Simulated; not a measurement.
# H8Pb3: one candidate of a structure search, part 2 of 3

Aim: relax a trial structure of H8Pb3 and see where it ends.

DFT PBE, scalar-relativistic, plane waves, PAW. The steps go on from the part before.

## 3. A loose first relaxation

Contents of input.yaml:

```yaml
crystal:
  lattice:
    - [6.31540557, 0.0, 0.0]
    - [0.0, 6.31540557, 0.0]
    - [0.0, 0.0, 6.31540557]
  atoms:
    - { symbol: H, position: [0.88312387, 0.0, 0.0] }
    - { symbol: H, position: [0.11687613, 0.0, 0.0] }
    - { symbol: H, position: [0.0, 0.88312387, 0.0] }
    - { symbol: H, position: [0.0, 0.11687613, 0.0] }
    - { symbol: H, position: [0.0, 0.0, 0.88312387] }
    - { symbol: H, position: [0.0, 0.0, 0.11687613] }
    - { symbol: H, position: [0.5, 0.5, 0.5] }
    - { symbol: H, position: [0.0, 0.0, 0.0] }
    - { symbol: Pb, position: [0.0, 0.5, 0.5] }
    - { symbol: Pb, position: [0.5, 0.0, 0.5] }
    - { symbol: Pb, position: [0.5, 0.5, 0.0] }
basis:
  ecutwfc: 420
kpoints:
  mp_grid: { grid: [4, 4, 4] }
hamiltonian:
  xc: pbe
scf:
  occupations: { method: gaussian, width: 0.1 }
  lower_state_search: "off"
output:
  forces: true
  stress: true
  eigenvalues: true
relax:
  adjacent_minimum: "off"
  f_tol: 0.04
  max_steps: 70
  cell: { stress_tol: 0.4 }
```

The run is started by

```bash
> dft run input.yaml --threads 1 --pin off --max-ram 2560MiB --backend cpu --events-out ev --progress --plain --runs-dir out
```

The program printed:

```text
Warning: RAYON_NUM_THREADS=1 ignored (pool sized by the plan → 1); use --threads N
Engine: dft, aarch64-unknown-linux-gnu
Pseudopotentials: kind: paw
Pseudopotential: H, paw, valence charge 1, recommended cutoff 420 eV (normal), H.paw
Pseudopotential: Pb, paw, valence charge 14, recommended cutoff 420 eV (normal), Pb.paw
Functional definition: PBE
  parameter kappa = 0.804
  parameter beta = 0.06672455060314922
  exchange = pbe_x(kappa = kappa, mu = beta*pi^2/3)
  correlation = pbe_c(beta = beta)
Crystal: 11 atoms, lattice volume = 251.886 Å³
Basis set: ecut = 420 eV, 4945 PW (Γ), exchange–correlation on 90×90×90 points (8 copies of the dense FFT grid, shifted against one another)
Bands: 36, of which v1, the nominal top of the filled ones, is band 25 counted from 1 (24 counted from 0)
Symmetry: 48 space group operations
Space group: Pm-3m (ITA 221), of the structure as read, at distance tolerance 6.3e-5 Å
k-points: 10 of 64
Non-local potential: H, projectors of the file, l = 0: 2, l = 1: 1
Non-local potential: Pb, projectors of the file, l = 0: 2, l = 1: 2, l = 2: 2, l = 3: 2
PAW form: soft (Blöchl's): semilocal exchange-correlation on the pseudo side does not see the compensation charge
PAW one-centre angular grid: H, 110 points (default); XC on 64 Gauss nodes
PAW one-centre angular grid: Pb, 590 points (default); XC on 64 Gauss nodes
Initial density: superposition of atomic densities (neutral atoms: chi_scale 0, normalization atom), corrected by the library's trained network
Initial wavefunctions: pseudopotential atomic-orbital guess
Functional: x = pbe(κ = 0.804, μ = 0.2195149727645171), c = pbe(β = 0.06672455060314922)
SCF iter   1: F=—  HF=-35825.651800 eV  |F-HF|=—  |Δ(HF+E_count)|=         —  Δρ=3.17e-2  dr2=8.11e0  ethr=1.77e-3  ⟨swp⟩=10.8  Hψ=2026  notcnv=0
preconditioner: auto → Kerker (q_TF=auto, 2.084 Å⁻¹)  [metal: Δε(μ)=0.100 eV  Ē_g=7.384 eV  σ=0.100 eV  W_gap=0.47  n_scr=32 (ndim 8)  ℏωp=9.9 eV  f_vac=0.001  D(μ)=7.16/eV (n_scr^D=56)]
SCF iter   2: F=—  HF=-35823.852878 eV  |F-HF|=—  |Δ(HF+E_count)|=    1.80e0  Δρ=1.88e-2  dr2=3.64e0  ethr=1.77e-3  ⟨swp⟩=2.8  Hψ=769  notcnv=0  defer=35
preconditioner: auto → Resta (q_TF=auto, 2.084 Å⁻¹)  ε∞=3.0  [insulator: Δε(μ)=0.112 eV  Ē_g=6.998 eV  σ=0.100 eV  W_gap=0.56  n_scr=32 (ndim 8)  ℏωp=9.9 eV  f_vac=0.000  D(μ)=7.90/eV (n_scr^D=56)  ε∞_Penn≈3.0]
SCF iter   3: F=—  HF=-35822.745288 eV  |F-HF|=—  |Δ(HF+E_count)|=    1.11e0  Δρ=1.35e-2  dr2=8.18e-1  ethr=1.77e-3  ⟨swp⟩=3.1  Hψ=777  notcnv=0  defer=38
SCF iter   4: F=—  HF=-35822.711232 eV  |F-HF|=—  |Δ(HF+E_count)|=   3.41e-2  Δρ=4.34e-3  dr2=2.63e-1  ethr=1.64e-3  ⟨swp⟩=2.2  Hψ=520  notcnv=0  defer=37
SCF iter   5: F=—  HF=-35822.674435 eV  |F-HF|=—  |Δ(HF+E_count)|=   3.68e-2  Δρ=2.76e-3  dr2=9.10e-2  ethr=5.25e-4  ⟨swp⟩=1.2  Hψ=361  notcnv=0  defer=37
SCF iter   6: F=—  HF=-35822.655510 eV  |F-HF|=—  |Δ(HF+E_count)|=   1.89e-2  Δρ=8.72e-4  dr2=8.79e-3  ethr=1.82e-4  ⟨swp⟩=1.6  Hψ=363  notcnv=0  defer=37
SCF iter   7: F=—  HF=-35822.653759 eV  |F-HF|=—  |Δ(HF+E_count)|=   1.75e-3  Δρ=1.12e-4  dr2=1.09e-4  ethr=1.76e-5  ⟨swp⟩=1.9  Hψ=419  notcnv=0  defer=37
SCF iter   8: F=—  HF=-35822.653750 eV  |F-HF|=—  |Δ(HF+E_count)|=   9.83e-6  Δρ=2.46e-5  dr2=4.49e-6  ethr=2.18e-7  ⟨swp⟩=2.0  Hψ=604  notcnv=0  defer=37
SCF iter   9: F=—  HF=-35822.653716 eV  |F-HF|=—  |Δ(HF+E_count)|=   3.32e-5  Δρ=9.54e-6  dr2=9.13e-7  ethr=8.98e-9  ⟨swp⟩=2.0  Hψ=419  notcnv=0  defer=37
SCF iter  10: F=-35822.653716 eV  HF=-35822.653716 eV  |F-HF|=6.33e-10  |Δ(HF+E_count)|=   8.14e-8  Δρ=2.34e-6  dr2=1.68e-8  ethr=2.00e-10  ⟨swp⟩=14.0  Hψ=2279  notcnv=0
SCF 1 converged in 10 iterations: F = -35822.653716 eV  dr2 = 1.68e-8
relax step   1: F+E_penalty+E_count = -35822.65371642 eV  Δ(F+E_penalty+E_count) = +0.000e0 eV  max|allowed force component| = 1.230e1 eV/Å  Δτ_max = 0.0000 Å  P = +6.290 GPa  Ω = 251.886 Å³  (10 SCF iters, dr2 threshold 1.00e-7 eV, accepted)
Crystal: 11 atoms, lattice volume = 237.945 Å³
Basis set: ecut = 420 eV, 4697 PW (Γ), exchange–correlation on 90×90×90 points (8 copies of the dense FFT grid, shifted against one another)
Initial density: handed on by an earlier stage of this run
Initial wavefunctions: those handed on with the density
SCF iter   1: F=—  HF=-35831.718713 eV  |F-HF|=—  |Δ(HF+E_count)|=         —  Δρ=2.81e-2  dr2=4.29e0  ethr=3.10e-3  ⟨swp⟩=9.8  Hψ=1801  notcnv=0
preconditioner: auto → Kerker (q_TF=auto, 2.104 Å⁻¹)  [metal: Δε(μ)=0.064 eV  Ē_g=6.509 eV  σ=0.100 eV  W_gap=0.34  n_scr=32 (ndim 8)  ℏωp=10.2 eV  f_vac=0.002  D(μ)=8.65/eV (n_scr^D=80)]
SCF iter   2: F=—  HF=-35830.922560 eV  |F-HF|=—  |Δ(HF+E_count)|=   7.96e-1  Δρ=1.04e-2  dr2=2.53e-1  ethr=3.10e-3  ⟨swp⟩=2.2  Hψ=579  notcnv=0  defer=29
preconditioner: auto → Resta (q_TF=auto, 2.104 Å⁻¹)  ε∞=3.4  [insulator: Δε(μ)=0.258 eV  Ē_g=6.660 eV  σ=0.100 eV  W_gap=0.55  n_scr=32 (ndim 8)  ℏωp=10.2 eV  f_vac=0.002  D(μ)=10.72/eV (n_scr^D=80)  ε∞_Penn≈3.4]
SCF iter   3: F=—  HF=-35830.857265 eV  |F-HF|=—  |Δ(HF+E_count)|=   6.53e-2  Δρ=2.90e-3  dr2=1.46e-2  ethr=5.06e-4  ⟨swp⟩=2.0  Hψ=437  notcnv=0  defer=34
SCF iter   4: F=—  HF=-35830.854454 eV  |F-HF|=—  |Δ(HF+E_count)|=   2.81e-3  Δρ=3.79e-4  dr2=2.56e-4  ethr=2.93e-5  ⟨swp⟩=2.0  Hψ=426  notcnv=0  defer=34
SCF iter   5: F=—  HF=-35830.854485 eV  |F-HF|=—  |Δ(HF+E_count)|=   3.13e-5  Δρ=4.33e-5  dr2=5.39e-6  ethr=5.12e-7  ⟨swp⟩=2.0  Hψ=467  notcnv=0  defer=34
SCF iter   6: F=-35830.854491 eV  HF=-35830.854490 eV  |F-HF|=5.30e-7  |Δ(HF+E_count)|=   5.16e-6  Δρ=1.28e-5  dr2=4.26e-7  ethr=2.20e-9  ⟨swp⟩=14.1  Hψ=1897  notcnv=0
SCF 2 converged in 6 iterations: F = -35830.854491 eV  dr2 = 4.26e-7
relax step   2: F+E_penalty+E_count = -35830.85449090 eV  Δ(F+E_penalty+E_count) = -8.201e0 eV  max|allowed force component| = 3.634e0 eV/Å  Δτ_max = 0.1947 Å  P = -0.850 GPa  Ω = 237.945 Å³  energy of the carried Pulay correction = +1.192e-2 eV  (6 SCF iters, dr2 threshold 1.10e-6 eV, accepted)
Crystal: 11 atoms, lattice volume = 204.125 Å³
Basis set: ecut = 420 eV, 3911 PW (Γ), exchange–correlation on 90×90×90 points (8 copies of the dense FFT grid, shifted against one another)
iter 1 solved again at ethr=1.10e-4 eV; its pass at ethr=3.10e-3 eV (dr2=5.49e-2 eV) is discarded
SCF iter   1: F=—  HF=-35833.039065 eV  |F-HF|=—  |Δ(HF+E_count)|=         —  Δρ=5.34e-3  dr2=5.47e-2  ethr=1.10e-4  ⟨swp⟩=1.2  Hψ=2356  notcnv=0
preconditioner: auto → Kerker (q_TF=auto, 2.158 Å⁻¹)  [metal: Δε(μ)=0.021 eV  Ē_g=15.418 eV  σ=0.100 eV  W_gap=0.12  n_scr=32 (ndim 8)  ℏωp=18.4 eV  f_vac=0.000  D(μ)=9.98/eV (n_scr^D=80)]
SCF iter   2: F=—  HF=-35833.030852 eV  |F-HF|=—  |Δ(HF+E_count)|=   8.21e-3  Δρ=2.73e-3  dr2=1.30e-2  ethr=1.09e-4  ⟨swp⟩=2.0  Hψ=377  notcnv=0
SCF iter   3: F=—  HF=-35833.028616 eV  |F-HF|=—  |Δ(HF+E_count)|=   2.24e-3  Δρ=4.41e-4  dr2=6.20e-4  ethr=2.59e-5  ⟨swp⟩=2.0  Hψ=440  notcnv=0
SCF iter   4: F=—  HF=-35833.028537 eV  |F-HF|=—  |Δ(HF+E_count)|=   7.91e-5  Δρ=1.26e-4  dr2=4.49e-5  ethr=1.24e-6  ⟨swp⟩=2.0  Hψ=441  notcnv=0
SCF iter   5: F=—  HF=-35833.028557 eV  |F-HF|=—  |Δ(HF+E_count)|=   2.00e-5  Δρ=2.50e-5  dr2=1.34e-6  ethr=8.98e-8  ⟨swp⟩=2.0  Hψ=422  notcnv=0
SCF iter   6: F=-35833.028558 eV  HF=-35833.028558 eV  |F-HF|=1.84e-8  |Δ(HF+E_count)|=   8.97e-7  Δρ=7.78e-6  dr2=3.57e-7  ethr=2.20e-9  ⟨swp⟩=8.2  Hψ=1456  notcnv=0
SCF 3 converged in 6 iterations: F = -35833.028558 eV  dr2 = 3.57e-7
relax step   3: F+E_penalty+E_count = -35833.02855788 eV  Δ(F+E_penalty+E_count) = -2.174e0 eV  max|allowed force component| = 2.237e0 eV/Å  Δτ_max = 0.1099 Å  P = -2.171 GPa  Ω = 204.125 Å³  energy of the carried Pulay correction = +4.388e-2 eV  (6 SCF iters, dr2 threshold 1.10e-6 eV, accepted)
[... from here on, the SCF cycles and remarks between the steps are left out ...]
relax step   4: F+E_penalty+E_count = -35834.71176471 eV  Δ(F+E_penalty+E_count) = -1.683e0 eV  max|allowed force component| = 1.393e0 eV/Å  Δτ_max = 0.1190 Å  P = -2.888 GPa  Ω = 173.744 Å³  energy of the carried Pulay correction = +7.693e-2 eV  (6 SCF iters, dr2 threshold 1.10e-6 eV, accepted)
relax step   5: F+E_penalty+E_count = -35835.95353745 eV  Δ(F+E_penalty+E_count) = -1.242e0 eV  max|allowed force component| = 1.001e0 eV/Å  Δτ_max = 0.1242 Å  P = -1.931 GPa  Ω = 146.299 Å³  energy of the carried Pulay correction = +1.111e-1 eV  (6 SCF iters, dr2 threshold 1.10e-6 eV, accepted)
relax step   6: F+E_penalty+E_count = -35836.54913878 eV  Δ(F+E_penalty+E_count) = -5.956e-1 eV  max|allowed force component| = 6.238e-1 eV/Å  Δτ_max = 0.1435 Å  P = +2.699 GPa  Ω = 122.093 Å³  energy of the carried Pulay correction = +1.452e-1 eV  (6 SCF iters, dr2 threshold 1.10e-6 eV, accepted)
relax step   7: F+E_penalty+E_count = -35836.74502986 eV  Δ(F+E_penalty+E_count) = -1.959e-1 eV  max|allowed force component| = 9.990e-3 eV/Å  Δτ_max = 0.1453 Å  P = -1.008 GPa  Ω = 126.570 Å³  energy of the carried Pulay correction = +1.386e-1 eV  (6 SCF iters, dr2 threshold 1.10e-6 eV, accepted)
relax step   8: F+E_penalty+E_count = -35836.76336207 eV  Δ(F+E_penalty+E_count) = -1.833e-2 eV  max|allowed force component| = 4.316e-2 eV/Å  Δτ_max = 0.0206 Å  P = +0.103 GPa  Ω = 122.906 Å³  energy of the carried Pulay correction = +1.440e-1 eV  (5 SCF iters, dr2 threshold 1.10e-6 eV, accepted)
relax step   9: F+E_penalty+E_count = -35836.76705247 eV  Δ(F+E_penalty+E_count) = -3.690e-3 eV  max|allowed force component| = 4.159e-2 eV/Å  Δτ_max = 0.0162 Å  P = +0.156 GPa  Ω = 122.285 Å³  energy of the carried Pulay correction = +1.449e-1 eV  (5 SCF iters, dr2 threshold 1.16e-7 eV, accepted)
relax step  10: F+E_penalty+E_count = -35836.73412814 eV  Δ(F+E_penalty+E_count) = +3.292e-2 eV  max|allowed force component| = 5.338e-2 eV/Å  Δτ_max = 0.1485 Å  P = +1.428 GPa  Ω = 117.985 Å³  energy of the carried Pulay correction = +1.514e-1 eV  (6 SCF iters, dr2 threshold 1.08e-7 eV, rejected (line search))
relax step  11: F+E_penalty+E_count = -35836.77053594 eV  Δ(F+E_penalty+E_count) = -3.483e-3 eV  max|allowed force component| = 2.419e-2 eV/Å  Δτ_max = 0.0485 Å  P = -0.123 GPa  Ω = 121.854 Å³  energy of the carried Pulay correction = +1.456e-1 eV  (7 SCF iters, accepted)
Basis set: ecut = 420 eV, 2373 PW (Γ), exchange–correlation on 72×72×72 points (8 copies of the dense FFT grid, shifted against one another)
Initial wavefunctions: pseudopotential atomic-orbital guess (no wavefunctions were taken with the density)
iter 1 solved again at ethr=5.03e-7 eV; its pass at ethr=3.10e-3 eV (dr2=2.51e-4 eV) is discarded
SCF iter   1: F=—  HF=-35836.753586 eV  |F-HF|=—  |Δ(HF+E_count)|=         —  Δρ=6.00e-4  dr2=4.94e-5  ethr=5.03e-7  ⟨swp⟩=3.3  Hψ=2952  notcnv=0
preconditioner: auto → Resta (q_TF=auto, 2.352 Å⁻¹)  ε∞=3.2  [insulator: Δε(μ)=0.122 eV  Ē_g=16.220 eV  σ=0.100 eV  W_gap=0.56  n_scr=26 (ndim 8)  ℏωp=23.8 eV  f_vac=0.000  D(μ)=2.85/eV (n_scr^D=18)  ε∞_Penn≈3.2]
SCF iter   2: F=—  HF=-35836.753867 eV  |F-HF|=—  |Δ(HF+E_count)|=   2.80e-4  Δρ=3.06e-4  dr2=1.06e-5  ethr=9.87e-8  ⟨swp⟩=2.0  Hψ=454  notcnv=0
SCF iter   3: F=—  HF=-35836.753966 eV  |F-HF|=—  |Δ(HF+E_count)|=   9.95e-5  Δρ=4.70e-5  dr2=7.06e-7  ethr=2.13e-8  ⟨swp⟩=2.0  Hψ=462  notcnv=0
SCF iter   4: F=—  HF=-35836.753968 eV  |F-HF|=—  |Δ(HF+E_count)|=   2.20e-6  Δρ=3.49e-6  dr2=5.62e-9  ethr=1.41e-11  ⟨swp⟩=7.2  Hψ=1884  notcnv=0
SCF iter   5: F=-35836.753968 eV  HF=-35836.753968 eV  |F-HF|=1.01e-9  |Δ(HF+E_count)|=   1.53e-8  Δρ=7.44e-7  dr2=2.56e-10  ethr=1.12e-11  ⟨swp⟩=2.2  Hψ=1150  notcnv=0
SCF 12 converged in 5 iterations: F = -35836.753968 eV  dr2 = 2.56e-10
relax step  12: F+E_penalty+E_count = -35836.75396821 eV  Δ(F+E_penalty+E_count) = +1.657e-2 eV  max|allowed force component| = 2.667e-2 eV/Å  Δτ_max = 0.0000 Å  P = -0.368 GPa  Ω = 121.854 Å³  stress off target by 3.68e-1 GPa  SCF on the basis re-selected at this cell (its energy is not comparable with the rows above)  (5 SCF iters)
basis re-selected at this cell: Δ(F+E_penalty+E_count) = +1.657e-2 eV, ΔP = -0.244 GPa vs the last step (what re-selecting the basis moved, of the pressure what is left beyond the Pulay correction that the steps carried, after the strain that the cell walked since its last selection, with what the two solves' SCF thresholds leave and, on support functions, any second-order correction that the steps lacked; it is no measure of the basis error at this ecutwfc). The dense FFT grid was sized anew with the basis: this SCF ran on 36×36×36 points, the steps before it on 45×45×45, so part of this shift can come from that change (see relax.cell in the input reference). This SCF's stress stands 3.68e-1 GPa from its target on what of the cell is left free (relax.cell.stress_tol is 4.00e-1 GPa) and its largest allowed force component is 2.67e-2 eV/Å (relax.f_tol is 4.00e-2 eV/Å): within both
SCF converged after 5 iterations
Free energy (F): -35836.753968 eV
Harris-Foulkes:  -35836.753968 eV  (|F-HF|=1.01e-9)
Internal energy: -35836.739692 eV  (E = F + TS)
E sigma→0 (E₀):  -35836.746830 eV
Entropy (-TS):   -0.014277 eV (-1.298 meV/atom)
Fermi energy:    8.615320 eV
--- Per-component energies (eV) ---
  E_band       = -190.586782
  E_kinetic    = 962.056135
  E_local      = -3379.963145  (includes V_loc(G=0)·N_el)
  E_nonlocal   = 1059.232447
  E_hartree    = 1328.845606
  E_xc         = -730.170375
  E_vxc        = -485.356885  (∫ρ·V_xc dr)
  E_paw        = -31217.719649  (= ΣΔE_a)
  E_vpaw       = -1004.239767  (= ΣTr[D̂ρ^β])
  E_aug_tail   = -0.007207  (compensation charges beyond the density's cutoff)
  E_ewald      = -3859.013504
  E_smearing   = -0.014277  (= −TS)
  E_closure    = 0.000000  (closes the sum)
  Σ components = -35836.753968   (vs F -35836.753968, Δ=0.00e0)
--- Forces (eV/Å), atoms counted from 1 ---
  atom   1  H      0.02667184    -0.00000000    -0.00000000
  atom   2  H     -0.02667184     0.00000000     0.00000000
  atom   3  H     -0.00000000     0.02667184    -0.00000000
  atom   4  H      0.00000000    -0.02667184     0.00000000
  atom   5  H      0.00000000     0.00000000     0.02667184
  atom   6  H     -0.00000000    -0.00000000    -0.02667184
  atom   7  H     -0.00000000     0.00000000     0.00000000
  atom   8  H      0.00000000     0.00000000    -0.00000000
  atom   9  Pb    -0.00000000     0.00000000     0.00000000
  atom  10  Pb     0.00000000     0.00000000     0.00000000
  atom  11  Pb    -0.00000000    -0.00000000     0.00000000
  max |Σ_I F_I| component: 1.73e-17 eV/Å
--- Stress (GPa, compression-positive) ---
       -0.367684      -0.000000       0.000000
       -0.000000      -0.367684      -0.000000
        0.000000      -0.000000      -0.367684
  P = ⅓ Tr σ = -0.3677 GPa (-3.677 kbar)
--- Band table (eV; the first three rows and the last of 10) ---
  k-point 0: bands = ["-8.8345", "-8.7961", "-8.7961", "-8.7961", "-8.6736", "-8.6736", "-8.5532", "-8.5532", "-8.5532", "-8.4949", "-8.4949", "-8.4324", "-8.4000", "-8.4000", "-8.4000", "-3.7333", "0.0678", "1.5286", "1.5286", "4.6956", "4.6956", "4.6956", "7.0563", "8.2064", "8.2064", "8.2064", "8.7098", "8.7098", "10.6601", "10.6601", "10.6601", "13.8514", "14.3024", "14.3024", "14.3024", "15.0599"]
  k-point 1: bands = ["-8.7895", "-8.7875", "-8.7441", "-8.7441", "-8.6675", "-8.6409", "-8.5599", "-8.5570", "-8.5570", "-8.5281", "-8.4939", "-8.4597", "-8.4597", "-8.4596", "-8.4000", "-3.3533", "-0.6145", "0.9083", "1.6779", "5.0859", "5.0859", "5.5538", "6.4298", "7.1081", "7.8092", "7.8092", "8.8479", "10.0362", "10.3062", "10.3062", "12.3042", "12.9675", "13.2252", "13.2252", "15.3232", "16.5500"]
  k-point 2: bands = ["-8.7825", "-8.7218", "-8.6571", "-8.6301", "-8.6301", "-8.6003", "-8.6003", "-8.5908", "-8.5844", "-8.5669", "-8.5419", "-8.5419", "-8.5057", "-8.4912", "-8.4000", "-2.2943", "-2.1667", "0.8980", "1.8557", "4.7806", "5.7975", "5.7975", "6.1950", "6.9062", "6.9062", "7.7769", "9.5788", "10.1324", "10.6032", "10.6032", "12.1109", "12.1109", "12.7859", "14.9400", "15.9220", "15.9360"]
  k-point 9: bands = ["-8.7161", "-8.7161", "-8.7161", "-8.6965", "-8.6848", "-8.6848", "-8.6848", "-8.5273", "-8.5273", "-8.5273", "-8.5222", "-8.5222", "-8.4287", "-8.4287", "-8.4287", "-0.9866", "0.2569", "0.2569", "0.2569", "1.6617", "2.9597", "2.9597", "2.9597", "10.8795", "10.8795", "11.6323", "11.6323", "11.6323", "12.1880", "13.6043", "13.8577", "13.8577", "14.3144", "14.3144", "14.3144", "17.6456"]
--- Relaxed structure (11 steps of the walk, 10 accepted, 1 SCFs on fresh bases) ---
  F+E_penalty+E_count = -35836.75396821 eV   max|allowed force component| = 2.667e-2 eV/Å   (the final SCF, on the basis selected at the relaxed cell)
  cell:  # Å, volume = 121.8539 Å³
    - [4.957694564758687, -8.153103431239298e-33, 2.311115933264683e-33]
    - [-7.960510436800574e-33, 4.957694564758687, 2.5679065925163143e-34]
    - [-1.79753461476142e-33, 2.5679065925163143e-34, 4.957694564758687]
  atoms:
    - { symbol: H, position: [0.7371581701290484, 7.928893560206954e-34, -8.49014762817542e-19] }
    - { symbol: H, position: [0.26284182987095167, 7.318978670960265e-34, -8.490147628175417e-19] }
    - { symbol: H, position: [9.988408974323957e-19, 0.7371581701290484, -8.49014762817542e-19] }
    - { symbol: H, position: [9.988408974323949e-19, 0.26284182987095167, -8.49014762817542e-19] }
    - { symbol: H, position: [9.988408974323962e-19, -3.049574446233444e-34, 0.7371581701290484] }
    - { symbol: H, position: [9.988408974323953e-19, -6.099148892466887e-35, 0.2628418298709516] }
    - { symbol: H, position: [0.49999999999999994, 0.49999999999999994, 0.49999999999999994] }
    - { symbol: H, position: [9.98840897432399e-19, -5.0013020918228486e-33, -8.490147628175407e-19] }
    - { symbol: Pb, position: [9.988408974324053e-19, 0.49999999999999994, 0.49999999999999994] }
    - { symbol: Pb, position: [0.49999999999999994, -6.099148892466884e-35, 0.49999999999999994] }
    - { symbol: Pb, position: [0.49999999999999994, 0.49999999999999994, -8.490147628175423e-19] }
```

Wall time 2.3 min (1 thread of Arm Neoverse N1, shared host); peak memory 0.52 GiB.

Relaxation path:

```
step  energy from step 1 (eV/cell)  largest force component (eV/Å)  pressure (GPa)  volume (Å³)
   1                        0.0000                         12.2988            6.29       251.89
   2                       -8.2008                          3.6343           -0.85       237.94
   3                      -10.3748                          2.2373           -2.17       204.12
   4                      -12.0580                          1.3926           -2.89       173.74
   5                      -13.2998                          1.0010           -1.93       146.30
   6                      -13.8954                          0.6238            2.70       122.09
   7                      -14.0913                          0.0100           -1.01       126.57
   8                      -14.1096                          0.0432            0.10       122.91
   9                      -14.1133                          0.0416            0.16       122.29
  10                      -14.0804                          0.0534            1.43       117.98
  11                      -14.1168                          0.0242           -0.12       121.85
  12                      -14.1003                          0.0267           -0.37       121.85
```

Step 1 is the start. Step 12 repeats the geometry before it on a plane-wave basis chosen anew for that cell, so its energy need not be comparable with the rows above. Step 10 was tried and not accepted.

|  | before | after | change |
| --- | --- | --- | --- |
| a (Å) | 6.315 | 4.958 | -21.5 % |
| b (Å) | 6.315 | 4.958 | -21.5 % |
| c (Å) | 6.315 | 4.958 | -21.5 % |
| volume (Å³/atom) | 22.90 | 11.08 | -51.6 % |
| shortest distance (Å) | 0.738 | 1.303 | +76.5 % |
| space group (0.01 Å) | Pm-3m | Pm-3m | same |

Forces and stress were held to the start's 48 operations: a distortion of lower symmetry was not tested.

(Part 2 of 3 ends here.)
